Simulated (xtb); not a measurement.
# doublet FH3S3Sn−: a first try and a second

Wanted: a structure relaxation of doublet FH3S3Sn−, GFN1-xTB (GBSA dmso).

Program for the calculation: xtb 6.7.1 later snapshot.

## (1) The structure to begin with

FH3S3Sn−: 8 atoms, total charge -1, spin state doublet. As SMILES of the parent species, `[F][Sn]([SH])([SH])[SH]`. The shape is that of a PBE0-D4/def2-TZVP optimisation. That shape belongs to the parent species and isn't relaxed for this state. The run starts from this shape.

Bond lengths: F1–Sn2 1.921 Å, Sn2–S3 2.382 Å, Sn2–S4 2.373 Å, Sn2–S5 2.373 Å, S3–H6 1.346 Å, S4–H7 1.345 Å, S5–H8 1.345 Å. Angles: F1–Sn2–S3 100.6°, F1–Sn2–S4 110.2°, F1–Sn2–S5 107.2°, S3–Sn2–S4 113.7°, S3–Sn2–S5 116.8°, S4–Sn2–S5 107.9°, Sn2–S3–H6 89.8°, Sn2–S4–H7 91.5°, Sn2–S5–H8 91.9°.

## (2) The input as first written

.CHRG reads:

```
-1
```

.UHF reads:

```
1
```

xcontrol reads:

```
$scc
   temp=30000
   maxiterations=100
$end
```

geo.gen reads:

```
8 C
 F Sn S H
   1  1     -1.27420000     -0.17360000      1.42300000
   2  2     -0.20020000     -0.03160000     -0.16380000
   3  3      1.97270000      0.16100000      0.79300000
   4  3     -0.85610000      1.86530000     -1.43000000
   5  3     -0.62630000     -1.96420000     -1.47240000
   6  4      1.42250000      0.22090000      2.01980000
   7  4      0.03990000      2.64290000     -0.79680000
   8  4     -0.38610000     -2.77780000     -0.42850000
```

Launch:

```bash
$ xtb geo.gen --gbsa dmso --gfn 1 --cma --cycles 30 --input xcontrol --opt loose > out.txt 2> xtb.err
```

Output:

```text
* xtb version 6.7.1
   ID    Z sym.   atoms
    1    9 F      1
    2   50 Sn     2
    3   16 S      3-5
    4    1 H      6-8

           -------------------------------------------------
          |                Calculation Setup                |
           -------------------------------------------------

          program call               : xtb geo.gen --gbsa dmso --gfn 1 --cma --cycles 30 --input xcontrol --opt loose
          coordinate file            : geo.gen
          omp threads                :                     1

           -------------------------------------------------
          |                 G F N 1 - x T B                 |
           -------------------------------------------------

[... 55 lines left out ...]
          :  -> wf. convergence          0.2000000E-04 e    :
[... 107 lines left out ...]
 * total energy  :   -21.5171129 Eh     change       -0.1396216E-11 Eh
[... 84 lines left out ...]
 * total energy  :   -21.7127183 Eh     change       -0.8694543E-02 Eh
[... 84 lines left out ...]
 * total energy  :   -21.7713825 Eh     change       -0.8232750E-02 Eh
[... 84 lines left out ...]
 * total energy  :   -21.7957949 Eh     change       -0.2751285E-02 Eh
[... 95 lines left out ...]
 * total energy  :   -21.8013425 Eh     change       -0.2849419E-03 Eh
[... 61 lines left out ...]
          |                Final Singlepoint                |
[... 123 lines left out ...]
 dipole moment from electron density (au)
[... 7 lines left out ...]
      molecular mass/u    :      236.9267002
   center of mass at/Å    :        1.3438223       0.0114145       1.2342383
  moments of inertia/u·Å² :        0.2173128E+04   0.2389458E+04   0.3019168E+04
rotational constants/cm⁻¹ :        0.7757312E-02   0.7055002E-02   0.5583536E-02

optimized geometry written to: xtbopt.gen

           -------------------------------------------------
          | TOTAL ENERGY              -21.801386345481 Eh   |
          | GRADIENT NORM               0.000507148428 Eh/α |
          | HOMO-LUMO GAP               0.791469729818 eV   |
           -------------------------------------------------

------------------------------------------------------------------------
------------------------------------------------------------------------
 total:
 * wall-time:     0 d,  0 h,  0 min,  0.159 sec
 *  cpu-time:     0 d,  0 h,  0 min,  0.159 sec
 * ratio c/w:     1.000 speedup
 SCF:
 * wall-time:     0 d,  0 h,  0 min,  0.009 sec
 *  cpu-time:     0 d,  0 h,  0 min,  0.009 sec
 * ratio c/w:     1.000 speedup
 ANC optimizer:
 * wall-time:     0 d,  0 h,  0 min,  0.146 sec
 *  cpu-time:     0 d,  0 h,  0 min,  0.146 sec
 * ratio c/w:     1.000 speedup
```

Standard error:

```text
normal termination of xtb
```

Run time: 0.17 s. Hardware: 1 thread of Arm Neoverse V2, shared host.

## (3) Reading the log

The program ended normally, but the settings are unsound, so its numbers aren't properties of the molecule.

What is wrong: the electronic temperature is far too high. To mend it: etemp at its default in place of 30000.

## (4) The mended input

geo.gen is that of step 2.

Launch:

```bash
$ xtb geo.gen --gfn 1 -o loose --cma --gbsa dmso --chrg -1 --uhf 1 -P 1 > out.txt
```

Output:

```text
* xtb version 6.7.1
   ID    Z sym.   atoms
    1    9 F      1
    2   50 Sn     2
    3   16 S      3-5
    4    1 H      6-8

           -------------------------------------------------
          |                Calculation Setup                |
           -------------------------------------------------

          program call               : xtb geo.gen --gfn 1 -o loose --cma --gbsa dmso --chrg -1 --uhf 1 -P 1
          coordinate file            : geo.gen
          omp threads                :                     1

           -------------------------------------------------
          |                 G F N 1 - x T B                 |
           -------------------------------------------------

[... 97 lines left out ...]
         :: total energy             -20.733876710121 Eh    ::
[... 135 lines left out ...]
 * total energy  :   -20.7717627 Eh     change       -0.7930321E-03 Eh
[... 128 lines left out ...]
 * total energy  :   -20.7749514 Eh     change       -0.9945741E-04 Eh
[... 126 lines left out ...]
 * total energy  :   -20.7764636 Eh     change       -0.3008448E-03 Eh
[... 139 lines left out ...]
 * total energy  :   -20.7777331 Eh     change       -0.1462232E-03 Eh
[... 100 lines left out ...]
 total energy gain   :        -0.0441622 Eh      -27.7122 kcal/mol
[... 175 lines left out ...]
 dipole moment from electron density (au)
[... 19 lines left out ...]
 * 1 distinct bonds (by element types)

   Z      Z             #   av. dist./Å        max./Å        min./Å
   1 H   16 S           3     1.3150092     1.3159062     1.3133716

optimized geometry written to: xtbopt.gen

           -------------------------------------------------
          | TOTAL ENERGY              -20.778038899020 Eh   |
          | GRADIENT NORM               0.003944384721 Eh/α |
          | HOMO-LUMO GAP               4.835599828255 eV   |
           -------------------------------------------------

------------------------------------------------------------------------
------------------------------------------------------------------------
 total:
 * wall-time:     0 d,  0 h,  0 min,  0.242 sec
 *  cpu-time:     0 d,  0 h,  0 min,  0.242 sec
 * ratio c/w:     1.000 speedup
 SCF:
 * wall-time:     0 d,  0 h,  0 min,  0.008 sec
 *  cpu-time:     0 d,  0 h,  0 min,  0.008 sec
 * ratio c/w:     1.000 speedup
 ANC optimizer:
 * wall-time:     0 d,  0 h,  0 min,  0.229 sec
 *  cpu-time:     0 d,  0 h,  0 min,  0.229 sec
 * ratio c/w:     1.000 speedup
```

Standard error:

```text
normal termination of xtb
```

Wall time 0.25 s (1 thread of Arm Neoverse V2, shared host).

Steps, from the record of the run:

```
step  energy from the first frame kept (eV)
   0                                 0.0000
   2                                -0.9589
   4                                -1.0309
   6                                -1.0556
   8                                -1.0886
  10                                -1.1150
  12                                -1.1221
  14                                -1.1310
  16                                -1.1495
  18                                -1.1588
  20                                -1.1729
  22                                -1.1807
  24                                -1.1894
  26                                -1.1957
  28                                -1.1997
  30                                -1.2017
```

After the run. Bond lengths: F1–Sn2 2.248 Å, Sn2–S3 2.564 Å, Sn2–S4 2.488 Å, Sn2–S5 2.482 Å, S3–H6 1.316 Å, S4–H7 1.313 Å, S5–H8 1.316 Å. Angles: F1–Sn2–S3 156.4°, F1–Sn2–S4 94.0°, F1–Sn2–S5 92.9°, S3–Sn2–S4 104.3°, S3–Sn2–S5 99.1°, S4–Sn2–S5 97.8°, Sn2–S3–H6 96.1°, Sn2–S4–H7 95.1°, Sn2–S5–H8 94.8°.

## (5) Results

Level: GFN1-xTB (GBSA dmso).

| quantity | value |
| --- | --- |
| total energy at the end | -20.77804 Eh |
| HOMO energy (partly filled) | -8.88 eV |
| LUMO energy | -4.05 eV |
| dispersion energy | -10.47 kJ/mol |
| solvent term in the energy | -277.0 kJ/mol |

**Reading.** The first attempt's energy was -27.847 eV off this one. The optimisation took 31 steps and changed the energy by -1.202 eV.
